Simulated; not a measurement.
**GaBHCl (triplet): trial inputs and their diagnosis at distance Ga2–Cl3 = 2.110 Å**

2 inputs are run for GaBHCl (triplet) as typed; the log has to tell whether the result can be used and what must change.

Program: an electronic-structure code, Gaussian basis. Level of theory: the settings change from run to run. These are calculated values, not measurements.

### 1 The system

The geometry derives from a PBE0/def2-TZVP stationary point (not a proven minimum). One bond is set to the value named and the two fragments are kept rigid. No spin-orbit coupling is included. The filled d shell of Ga counts as core when cores are frozen.

4 atoms, charge 0, spin multiplicity 3.

Atoms are counted from 1 here; the program's logs count them from 0.

Bond lengths: B1–Ga2 1.909 Å, B1–H4 1.183 Å, Ga2–Cl3 2.110 Å. Angles: Ga2–B1–H4 148.6°, B1–Ga2–Cl3 161.5°.

### 2 Input 1

in.yaml

```yaml
crystal:
  periodic: [false, false, false]
  atoms:
    - {symbol: B, position_ang: [0.000000, -0.342826, 2.296381]}
    - {symbol: Ga, position_ang: [0.000000, 0.098129, 0.439441]}
    - {symbol: Cl, position_ang: [0.000000, -0.089117, -1.661752]}
    - {symbol: H, position_ang: [0.000000, 0.023715, 3.421568]}
basis:
  gaussian: {orbitals: STO-3G, fitting: {mean_field: def2-universal-jkfit}}
correlation: {method: sc_nevpt2, electrons: valence, active_space: {window: {electrons: 4, orbitals: 4}}}
accuracy: high
magnetization: {spin_polarized: true, initial_magnetization: 2}
```

Started as:

```bash
dft run in.yaml --threads 1 --pin off --events-out ev --progress --plain --max-ram 2393MiB
```

The log of the run:

```text
Error: invalid value for `correlation.active_space`: it starts from restricted Hartree–Fock orbitals; set hamiltonian.xc: hf without magnetization.spin_polarized
```

Wall time 0.03 s (1 thread of AMD EPYC 7R43, shared host).

Diagnosis: The run was refused. An active space is asked on unrestricted orbitals. Fix: drop spin_polarized: true.

### 3 Input 2

in.yaml

```yaml
crystal:
  periodic: [false, false, false]
  atoms:
    - {symbol: B, position_ang: [0.000000, -0.342826, 2.296381]}
    - {symbol: Ga, position_ang: [0.000000, 0.098129, 0.439441]}
    - {symbol: Cl, position_ang: [0.000000, -0.089117, -1.661752]}
    - {symbol: H, position_ang: [0.000000, 0.023715, 3.421568]}
basis:
  gaussian: {orbitals: STO-3G}
magnetization: {spin_polarized: false, initial_magnetization: 2}
correlation: {method: fic_mrcisd_q, electrons: valence}
output: {forces: true}
```

Launched as before.

The log of the run:

```text
Error: this correlation method needs an active space: name one as the reference
```

Wall time 0.03 s (1 thread of AMD EPYC 7R43, shared host).

Diagnosis: The run was refused. This method needs an active space and has none. Cure: add an active_space block.

### 4 Summary

```
input                  level    ended                                              cause    time
    1     NEVPT2(4,4)/STO-3G  refused  an active space is asked on unrestricted orbitals  0.03 s
    2  'fic_mrcisd_q'/STO-3G  refused     this method needs an active space and has none  0.03 s
```

2 refused.
